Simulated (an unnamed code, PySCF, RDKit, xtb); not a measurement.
**C3H6BF: which of the isomers drawn lies lowest?**

Which of a sample of isomers of C3H6BF is the most stable in the gas at 298.15 K, and what are its properties? The sample is small against all isomers, and the most stable one of this formula need not be in it.

The funnel: GFN2-xTB relaxations, single points with a density functional, relaxations at r2SCAN-D4/def2-SVP, harmonic vibrations, and a last energy at a higher level. All values are calculated.

## Step 1: Drawing up candidates

Isomers were taken from a list of plausible structures; this is a sample, not all of them. That gives 5 candidates.

```
label             SMILES     spin
 c001           C/C=C/BF  singlet
 c077            FBC1CC1  singlet
 c293           BCC(=C)F  singlet
 c456  B[C@@H]1C[C@@H]1F  singlet
 c490         B/C(C)=C\F  singlet
```

Candidates are built by distance geometry, with a force field where one applies, in up to four conformers (letters a to d).

## Step 2: Cheap relaxation of all starts

All 9 starts are relaxed the same way. One of them, c490a (taken from a list of plausible isomers, embedded by distance geometry and UFF), in full:

start.xyz reads:

```xyz
11
c490a
C     -1.637025     0.568788    -0.426323
C     -0.932882     1.320930     0.683285
C     -2.860925    -0.017883    -0.125593
B     -0.981809     0.387738    -1.853989
F     -3.516813    -0.733558    -1.082674
H     -1.552741    -0.180324    -2.690562
H      0.057379     0.854973    -2.054034
H     -0.366878     0.603223     1.293010
H     -0.200273     2.044332     0.240483
H     -1.611090     1.852759     1.356531
H     -3.300951     0.110517     0.812745
```

The run is started by

```sh
$ xtb start.xyz --gfn 2 --opt
```

The program printed (excerpt; [...] marks lines left out):

```text
* xtb version 6.7.1
[...]
          :  # basis functions                  26          :
[...]
          :  # electrons                        28          :
[...]
          :  Hamiltonian                  GFN2-xTB          :
[...]
          :  net charge                          0          :
          :  unpaired electrons                  0          :
[...]
   *** convergence criteria satisfied after 12 iterations ***
[...]
   *** GEOMETRY OPTIMIZATION CONVERGED AFTER 20 ITERATIONS ***
[...]
   *** convergence criteria satisfied after 3 iterations ***
[...]
         ::                     SUMMARY                     ::
         :::::::::::::::::::::::::::::::::::::::::::::::::::::
         :: total energy             -15.407451006556 Eh    ::
         :: gradient norm              0.000364083750 Eh/a0 ::
         :: HOMO-LUMO gap              3.390735840584 eV    ::
         ::.................................................::
         :: SCC energy               -15.589060755928 Eh    ::
         :: -> isotropic ES            0.028597282104 Eh    ::
         :: -> anisotropic ES          0.004145955883 Eh    ::
         :: -> anisotropic XC          0.001064570496 Eh    ::
         :: -> dispersion             -0.005174833962 Eh    ::
         :: repulsion energy           0.181609749372 Eh    ::
         :: add. restraining           0.000000000000 Eh    ::
         :: total charge               0.000000000000 e     ::
         :::::::::::::::::::::::::::::::::::::::::::::::::::::
[...]
        14        2.0000           -0.4115801             -11.1997 (HOMO)
        15                         -0.2869729              -7.8089 (LUMO)
[...]
     #   Z          covCN         q      C6AA      α(0)
     1   6 C        2.861    -0.075    29.860     8.957
     2   6 C        3.763    -0.113    22.706     6.792
     3   6 C        2.705     0.127    25.193     8.216
     4   5 B        2.786     0.233    17.821     7.057
     5   9 F        0.786    -0.205    11.282     3.968
     6   1 H        0.940    -0.076     4.782     3.419
     7   1 H        0.939    -0.087     5.110     3.534
     8   1 H        0.925     0.055     2.260     2.351
     9   1 H        0.925     0.055     2.255     2.348
    10   1 H        0.925     0.037     2.494     2.469
    11   1 H        0.925     0.048     2.348     2.396
[...]
     #   Z sym  total        # sym  WBO       # sym  WBO       # sym  WBO
 ---------------------------------------------------------------------------
     1   6 C    3.955 --     3 C    1.774     4 B    1.062     2 C    1.024
     2   6 C    3.996 --     1 C    1.024    10 H    0.985     8 H    0.972
                             9 H    0.972
     3   6 C    3.877 --     1 C    1.774     5 F    0.988    11 H    0.955
     4   5 B    3.182 --     1 C    1.062     6 H    0.984     7 H    0.983
     5   9 F    1.133 --     3 C    0.988
     6   1 H    0.994 --     4 B    0.984
     7   1 H    0.992 --     4 B    0.983
     8   1 H    0.997 --     2 C    0.972
     9   1 H    0.997 --     2 C    0.972
    10   1 H    0.999 --     2 C    0.985
    11   1 H    0.998 --     3 C    0.955
 ---------------------------------------------------------------------------
[...]
molecular dipole:
                 x           y           z       tot (Debye)
 q only:        0.428       0.390       0.501
   full:        0.339       0.442       0.734       2.341
molecular quadrupole (traceless):
[...]
          | TOTAL ENERGY              -15.407451006556 Eh   |
          | GRADIENT NORM               0.000364083750 Eh/α |
          | HOMO-LUMO GAP               3.390735840584 eV   |
           -------------------------------------------------
[...]
```

## Step 3: What the search left

9 of the 9 relaxations converged; 2 ended on a minimum already found. 7 distinct structures remain:

| label | start | SMILES after | spin | energy (kcal/mol) |
| --- | --- | --- | --- | --- |
| c077a | drawn | FBC1CC1 | singlet | 0.0 |
| c077c | drawn | FBC1CC1 | singlet | 0.2 |
| c001b | drawn | C/C=C/BF | singlet | 3.8 |
| c001a | drawn | C/C=C/BF | singlet | 3.8 |
| c456a | drawn | B[C@@H]1C[C@@H]1F | singlet | 36.5 |
| c490a | drawn | B/C(C)=C\F | singlet | 37.3 |
| c293a | drawn | BCC(=C)F | singlet | 39.4 |

## Step 4: Screening with a density functional

A choice of the minima (the low ones first, few conformers of a pattern, up to a cap) and the lowest that fell apart get a single point at r2SCAN-D4/def2-SVP on the tight-binding geometry, and one at HF/STO-3G for comparison. The lowest singlets are also tried as triplets at the same geometry (label ending in t). The first, c077a:

input.yaml reads:

```yaml
crystal:
  periodic: [false, false, false]
  atoms:
    - {symbol: C, position_ang: [-1.680356, -1.860479, -2.074880]}
    - {symbol: C, position_ang: [-3.191056, -1.942832, -2.226299]}
    - {symbol: C, position_ang: [-2.593142, -2.094841, -0.881402]}
    - {symbol: B, position_ang: [-0.951968, -0.508631, -2.244931]}
    - {symbol: F, position_ang: [0.255622, -0.490580, -2.780011]}
    - {symbol: H, position_ang: [-1.396462, 0.532063, -1.928183]}
    - {symbol: H, position_ang: [-1.150609, -2.745739, -2.410696]}
    - {symbol: H, position_ang: [-3.720688, -1.030499, -2.452945]}
    - {symbol: H, position_ang: [-3.588467, -2.814790, -2.722915]}
    - {symbol: H, position_ang: [-2.568421, -3.073747, -0.427792]}
    - {symbol: H, position_ang: [-2.707218, -1.287365, -0.174791]}
basis:
  gaussian:
    orbitals: def2-SVP
total_charge: 0
scf:
  lower_state_search: off
hamiltonian:
  xc: r2scan
  dispersion: d4
```

The run is started by

```sh
$ dft run input.yaml --threads 2 --pin off --max-ram 4350MiB --events-out events.jsonl --progress --plain --runs-dir runs
```

The program printed (excerpt; [...] marks lines left out):

```text
Warning: RAYON_NUM_THREADS=2 ignored (pool sized by the plan → 2); use --threads N
Functional definition: r2SCAN
  name "r2SCAN"
[...]
1124 factors; their error is unknown
[...]
mean field -6594.08644502 eV, -242.3282072223 hartree, gradient 2.2e-6 eV, S^2 0.000000; 0 other end points of the search recorded, 0 dependent functions left out
reference -6594.08645456 eV, -242.3282075729 hartree; 19, 19 occupied and 81, 81 virtual orbitals, 1124 factors
Total energy: -6594.13057241 eV, -242.3298288737 hartree
Checks for a lower state left out: stability, starts, cluster_reference, orbital_swaps, neighbouring_geometries, increment
```

Run time: 1.3 s. Hardware: 2 threads of Intel Xeon at 2.70GHz, shared host.

Relative energies in kcal/mol, each column from its lowest structure that stays in one piece:

| label | SMILES | spin | GFN2-xTB | HF/STO-3G | r2SCAN-D4/def2-SVP |
| --- | --- | --- | --- | --- | --- |
| c001a | C/C=C/BF | singlet | 3.8 | 2.9 | 0.0 |
| c001b | C/C=C/BF | singlet | 3.8 | 3.0 | 0.8 |
| c077c | FBC1CC1 | singlet | 0.2 | 0.3 | 4.2 |
| c077a | FBC1CC1 | singlet | 0.0 | 0.0 | 4.3 |
| c001at | C/C=C/BF | triplet | – | – | 81.5 |
| c077ct | FBC1CC1 | triplet | – | – | 130.0 |

## Step 5: Third filter: density-functional geometries

3 candidates are relaxed at r2SCAN-D4/def2-SVP (chosen among the lowest in one piece, one conformer a pattern, with other spins of them). The first, c001a:

input.yaml reads:

```yaml
crystal:
  periodic: [false, false, false]
  atoms:
    - {symbol: C, position_ang: [-0.488195, 1.615370, -1.436198]}
    - {symbol: C, position_ang: [-1.425245, 1.187537, -0.356060]}
    - {symbol: C, position_ang: [-1.833852, -0.071929, -0.164061]}
    - {symbol: B, position_ang: [-2.796692, -0.504037, 0.957188]}
    - {symbol: F, position_ang: [-3.128067, -1.780452, 1.064413]}
    - {symbol: H, position_ang: [-0.334041, 2.690393, -1.429211]}
    - {symbol: H, position_ang: [-0.874882, 1.321626, -2.411543]}
    - {symbol: H, position_ang: [0.476782, 1.124169, -1.311204]}
    - {symbol: H, position_ang: [-1.783617, 1.963406, 0.307935]}
    - {symbol: H, position_ang: [-1.455491, -0.825802, -0.846831]}
    - {symbol: H, position_ang: [-3.272095, 0.225102, 1.746687]}
basis:
  gaussian: {orbitals: def2-SVP}
hamiltonian: {xc: r2scan, dispersion: d4}
scf: {lower_state_search: off}
relax: {f_tol: 0.003}
```

The run is started by

```sh
$ dft run input.yaml --threads 2 --pin off --max-ram 4350MiB --events-out events.jsonl --progress --plain --runs-dir runs
```

The program printed (excerpt; [...] marks lines left out):

```text
Warning: RAYON_NUM_THREADS=2 ignored (pool sized by the plan → 2); use --threads N
[...]
Functional definition: r2SCAN
  name "r2SCAN"
[...]
1124 factors; their error is unknown
[...]
mean field -6594.27524713 eV, -242.3351455717 hartree, gradient 6.1e-6 eV, S^2 0.000000; 0 other end points of the search recorded, 0 dependent functions left out
[...]
reference -6594.27525701 eV, -242.3351459347 hartree; 19, 19 occupied and 81, 81 virtual orbitals, 1124 factors
relax step   1: F+E_penalty+E_count = -6594.31889257 eV  Δ(F+E_penalty+E_count) = +0.000e0 eV  max|allowed force component| = 7.034e-1 eV/Å  Δτ_max = 0.0000 Å  (16 SCF iters, accepted)
[...]
relax step   5: F+E_penalty+E_count = -6594.39039353 eV  Δ(F+E_penalty+E_count) = -2.094e-3 eV  max|allowed force component| = 2.302e-1 eV/Å  Δτ_max = 0.0532 Å  (20 SCF iters, accepted)
[...]
Atom 2 at    -1.948627    -0.106902    -0.275549 Å, force    -0.000395     0.000217    -0.000160 eV/Å
Atom 3 at    -2.804123    -0.496484     0.941276 Å, force     0.000929     0.000000    -0.001789 eV/Å
Atom 4 at    -3.417477    -1.679202     0.986671 Å, force    -0.000504     0.000040     0.000504 eV/Å
Atom 5 at    -0.873347     2.560046    -1.812287 Å, force    -0.000395    -0.000684    -0.000277 eV/Å
Atom 6 at    -0.380182     0.893544    -2.247008 Å, force    -0.000059     0.000560     0.000883 eV/Å
Atom 7 at     0.541865     1.848488    -1.044229 Å, force    -0.000361    -0.000101     0.000227 eV/Å
Atom 8 at    -1.458213     1.768266     0.543594 Å, force    -0.000130     0.000139     0.000909 eV/Å
Atom 9 at    -1.824703    -0.789020    -1.129508 Å, force    -0.000482    -0.000864     0.000374 eV/Å
Atom 10 at    -2.953879     0.242089     1.893037 Å, force    -0.000224    -0.000002     0.000697 eV/Å
Dipole moment:     0.318054     0.365197    -0.249603 e Å
Checks for a lower state left out: stability, starts, cluster_reference, orbital_swaps, neighbouring_geometries, increment
```

It took 24 s on 2 threads of Intel Xeon at 2.70GHz, shared host.

Energy change by step (eV): 0.0000, -0.0521, -0.0586, -0.0694, -0.0715, -0.0673, -0.0895, -0.1020, -0.1269, -0.1102, -0.1366, -0.1396, -0.1236, -0.1411, -0.1412, -0.1412.

After the run. Bond lengths: C1–C2 1.489 Å, C2–C3 1.353 Å, C3–B4 1.538 Å, B4–F5 1.333 Å, C1–H6 1.104 Å, C1–H7 1.100 Å, C1–H8 1.104 Å, C2–H9 1.101 Å, C3–H10 1.100 Å, B4–H11 1.214 Å. Some angles: C1–C2–C3 126.6°, C2–C3–B4 120.3°, C3–B4–F5 120.5°, C1–C2–H9 115.7°, C3–C2–H9 117.7°, C2–C1–H6 110.6°, C2–C1–H7 112.2°, C2–C1–H8 110.6°, C2–C3–H10 118.4°, B4–C3–H10 121.3°.

## Step 6: Ranking at r2SCAN-D4/def2-SVP

| label | spin | r2SCAN-D4/def2-SVP (kcal/mol) | r2SCAN-D4/def2-SVP, relaxed (kcal/mol) | time |
| --- | --- | --- | --- | --- |
| c001a | singlet | 0.0 | 0.0 | 24 s |
| c077c | singlet | 4.2 | 6.4 | 11 s |
| c001at | triplet | 81.5 | 54.8 | 2 min |

c001a: Bond lengths: C1–C2 1.489 Å, C2–C3 1.353 Å, C3–B4 1.538 Å, B4–F5 1.333 Å, C1–H6 1.104 Å, C1–H7 1.100 Å, C1–H8 1.104 Å, C2–H9 1.101 Å, C3–H10 1.100 Å, B4–H11 1.214 Å. Some angles: C1–C2–C3 126.6°, C2–C3–B4 120.3°, C3–B4–F5 120.5°, C1–C2–H9 115.7°, C3–C2–H9 117.7°, C2–C1–H6 110.6°, C2–C1–H7 112.2°, C2–C1–H8 110.6°, C2–C3–H10 118.4°, B4–C3–H10 121.3°.

c077c: Bond lengths: C1–C2 1.532 Å, C1–C3 1.532 Å, C2–C3 1.480 Å, C1–B4 1.538 Å, B4–F5 1.337 Å, B4–H6 1.211 Å, C1–H7 1.095 Å, C2–H8 1.094 Å, C2–H9 1.094 Å, C3–H10 1.094 Å, C3–H11 1.094 Å. Some angles: C1–C2–C3 61.1°, C2–C1–C3 57.8°, C2–C1–B4 117.7°, C3–C1–B4 117.7°, C1–C3–C2 61.1°, C1–B4–F5 118.3°, C1–C2–H8 116.4°, C1–C2–H9 117.0°, C3–C2–H8 118.7°, C3–C2–H9 118.2°.

c001at: Bond lengths: C1–C2 1.495 Å, C2–C3 1.455 Å, C3–B4 1.543 Å, B4–F5 1.336 Å, C1–H6 1.100 Å, C1–H7 1.104 Å, C1–H8 1.110 Å, C2–H9 1.099 Å, C3–H10 1.108 Å, B4–H11 1.211 Å. Some angles: C1–C2–C3 122.0°, C2–C3–B4 124.7°, C3–B4–F5 118.8°, C1–C2–H9 118.8°, C3–C2–H9 118.4°, C2–C1–H6 111.6°, C2–C1–H7 111.5°, C2–C1–H8 111.9°, C2–C3–H10 117.9°, B4–C3–H10 117.4°.

## Step 7: Vibrations and thermal terms

The lowest few in one piece go on as finalists. Harmonic vibrations at r2SCAN-D4/def2-SVP test each finalist and give the zero-point energy and the thermal terms. The first, c001a:

input.yaml reads:

```yaml
crystal:
  periodic: [false, false, false]
  atoms:
    - symbol: C
      position_ang: [-0.469573, 1.610910, -1.418185]
    - symbol: C
      position_ang: [-1.327136, 1.093646, -0.316697]
    - symbol: C
      position_ang: [-1.948627, -0.106902, -0.275549]
    - symbol: B
      position_ang: [-2.804123, -0.496484, 0.941276]
    - symbol: F
      position_ang: [-3.417477, -1.679202, 0.986671]
    - symbol: H
      position_ang: [-0.873347, 2.560046, -1.812287]
    - symbol: H
      position_ang: [-0.380182, 0.893544, -2.247008]
    - symbol: H
      position_ang: [0.541865, 1.848488, -1.044229]
    - symbol: H
      position_ang: [-1.458213, 1.768266, 0.543594]
    - symbol: H
      position_ang: [-1.824703, -0.789020, -1.129508]
    - symbol: H
      position_ang: [-2.953879, 0.242089, 1.893037]
basis:
  gaussian:
    orbitals: def2-SVP
hamiltonian:
  xc: {name: r2SCAN}
  dispersion: d4
scf:
  lower_state_search: "off"
phonons: {}
```

The run is started by

```sh
$ dft run input.yaml --threads 2 --pin off --max-ram 4350MiB --events-out events.jsonl --progress --plain --runs-dir runs
```

The program printed (excerpt; [...] marks lines left out):

```text
Warning: RAYON_NUM_THREADS=2 ignored (pool sized by the plan → 2); use --threads N
Functional definition: r2SCAN
  name "r2SCAN"
[...]
1124 factors; their error is unknown
[...]
mean field -6594.41644184 eV, -242.3403343816 hartree, gradient 6.8e-6 eV, S^2 0.000000; 0 other end points of the search recorded, 0 dependent functions left out
[...]
reference -6594.41645181 eV, -242.3403347481 hartree; 19, 19 occupied and 81, 81 virtual orbitals, 1124 factors
[...]
1124 factors; their error is unknown
mean field -6594.41628710 eV, -242.3403286950 hartree, gradient 1.5e-6 eV, S^2 0.000000; 0 other end points of the search recorded, 0 dependent functions left out
[...]
reference -6594.41629707 eV, -242.3403290615 hartree; 19, 19 occupied and 81, 81 virtual orbitals, 1124 factors
[...]
1124 factors; their error is unknown
[...]
Atom 5 at    -0.873347     2.560046    -1.812287 Å, force    -0.000398    -0.000692    -0.000297 eV/Å
Atom 6 at    -0.380182     0.893544    -2.247008 Å, force     0.000034     0.000598     0.000782 eV/Å
Atom 7 at     0.541865     1.848488    -1.044229 Å, force    -0.000431    -0.000133     0.000203 eV/Å
Atom 8 at    -1.458213     1.768266     0.543594 Å, force    -0.000076     0.000084     0.000927 eV/Å
Atom 9 at    -1.824703    -0.789020    -1.129508 Å, force    -0.000485    -0.000820     0.000340 eV/Å
Atom 10 at    -2.953879     0.242089     1.893037 Å, force    -0.000197    -0.000038     0.000712 eV/Å
Dipole moment:     0.318055     0.365199    -0.249603 e Å
Vibrations: 104.38 175.46 196.86 272.32 422.76 459.88 754.79 910.92 918.47 1018.66 1050.43 1056.35 1103.45 1115.29 1223.60 1315.29 1372.91 1386.45 1443.81 1448.30 1689.32 2585.26 3020.02 3095.24 3112.34 3124.00 3147.28 cm⁻¹, zero-point energy 2.326182 eV
Checks for a lower state left out: stability, starts, cluster_reference, orbital_swaps, neighbouring_geometries, increment
```

Wall time 90 s (2 threads of Intel Xeon at 2.70GHz, shared host).

## Step 8: Thermal terms of the finalists

At 298.15 K and 1 atm, ideal gas, rigid rotor and harmonic oscillator:

| label | SMILES | spin | point group | lowest mode (cm⁻¹) | zero-point (kcal/mol) | G − E (kcal/mol) |
| --- | --- | --- | --- | --- | --- | --- |
| c001a | C/C=C/BF | singlet | Cs | 104 | 53.6 | 35.3 |
| c077c | FBC1CC1 | singlet | Cs | 116 | 54.5 | 36.6 |
| c001at | C/C=C/BF | triplet | C1 | 79 | 50.9 | 30.7 |

Chiral structures get −RT ln 2 for their mirror image.

## Step 9: Energies at the top level

Single points at CCSD(T)/def2-SVP + MP2/def2-TZVPP - MP2/def2-SVP on the refined geometries decide the order.

c001a, CCSD(T)/def2-SVP:

input.yaml reads:

```yaml
crystal:
  periodic: [false, false, false]
  atoms:
    - {symbol: C, position_ang: [-0.469573, 1.610910, -1.418185]}
    - {symbol: C, position_ang: [-1.327136, 1.093646, -0.316697]}
    - {symbol: C, position_ang: [-1.948627, -0.106902, -0.275549]}
    - {symbol: B, position_ang: [-2.804123, -0.496484, 0.941276]}
    - {symbol: F, position_ang: [-3.417477, -1.679202, 0.986671]}
    - {symbol: H, position_ang: [-0.873347, 2.560046, -1.812287]}
    - {symbol: H, position_ang: [-0.380182, 0.893544, -2.247008]}
    - {symbol: H, position_ang: [0.541865, 1.848488, -1.044229]}
    - {symbol: H, position_ang: [-1.458213, 1.768266, 0.543594]}
    - {symbol: H, position_ang: [-1.824703, -0.789020, -1.129508]}
    - {symbol: H, position_ang: [-2.953879, 0.242089, 1.893037]}
basis:
  gaussian:
    orbitals: def2-SVP
total_charge: 0
correlation:
  method: ccsd_t
  frozen_orbitals: {F: 1, B: 1, H: 0, C: 1}
```

The run is started by

```sh
$ dft run input.yaml --threads 2 --pin off --max-ram 4350MiB --events-out events.jsonl --progress --plain --runs-dir runs
```

The program printed (excerpt; [...] marks lines left out):

```text
Warning: RAYON_NUM_THREADS=2 ignored (pool sized by the plan → 2); use --threads N
Functional definition: HF
  name "HF"
[...]
1019 factors; integrals over basis functions are off by at most 1.4e-3 eV
[...]
mean field -6560.21113948 eV, -241.0833127052 hartree, gradient 1.6e-6 eV, S^2 0.000000; 0 other end points of the search recorded, 0 dependent functions left out
5 core orbitals not correlated: weight in the atoms' cores, before any rotation towards them, 1.000 or more for the frozen orbitals, at most 0.000 for the correlated occupied ones
reference -6560.21113948 eV, -241.0833127052 hartree; 14, 14 occupied and 81, 81 virtual orbitals, 1019 factors
second order -18.30246047 eV of doubles, -0.00000000 eV of singles
cycle   1  -18.98873669 eV  change   -6.9e-1 eV  update   1.0e-1
[...]
cycle   9  -19.59453124 eV  change   -2.2e-5 eV  update   3.3e-5
perturbative correction -0.57968453 eV, -0.0213030136 hartree
Total energy: -6580.38535526 eV, -241.8247014603 hartree
```

It took 6.3 s on 2 threads of Intel Xeon at 2.70GHz, shared host.

## Step 10: c001a at MP2/def2-TZVPP

input.yaml: that of step 9 with these lines changed.

```diff
@@ -16,6 +16,5 @@
   gaussian:
-    orbitals: def2-SVP
-total_charge: 0
+    orbitals: def2-TZVPP
 correlation:
-  method: ccsd_t
+  method: mp2
   frozen_orbitals: {F: 1, B: 1, H: 0, C: 1}
```

The run is started by

```sh
$ dft run input.yaml --threads 2 --pin off --max-ram 4350MiB --events-out events.jsonl --progress --plain --runs-dir runs
```

The program printed:

```text
Warning: RAYON_NUM_THREADS=2 ignored (pool sized by the plan → 2); use --threads N
Functional definition: HF
  name "HF"
  exchange = exact_x
  correlation = 0
1431 factors; integrals over basis functions are off by at most 1.3e-3 eV
mean field evaluation 1: about -6564.2018 eV, gradient 3.7e1 eV
mean field evaluation 2: about -6564.3856 eV, gradient 3.7e1 eV
mean field evaluation 4: about -6567.8062 eV, gradient 4.1e0 eV
mean field evaluation 8: about -6567.8606 eV, gradient 2.2e-1 eV
mean field -6567.86079040 eV, -241.3644321914 hartree, gradient 4.6e-6 eV, S^2 0.000000; 0 other end points of the search recorded, 0 dependent functions left out
5 core orbitals not correlated: weight in the atoms' cores, before any rotation towards them, 1.000 or more for the frozen orbitals, at most 0.000 for the correlated occupied ones
reference -6567.86079040 eV, -241.3644321914 hartree; 14, 14 occupied and 220, 220 virtual orbitals, 1431 factors
second order -22.87639822 eV of doubles, -0.00000000 eV of singles
Total energy: -6590.73718863 eV, -242.2051243200 hartree
```

It took 4.8 s on 2 threads of Intel Xeon at 2.70GHz, shared host.

(Continued in part 2 of 2.)
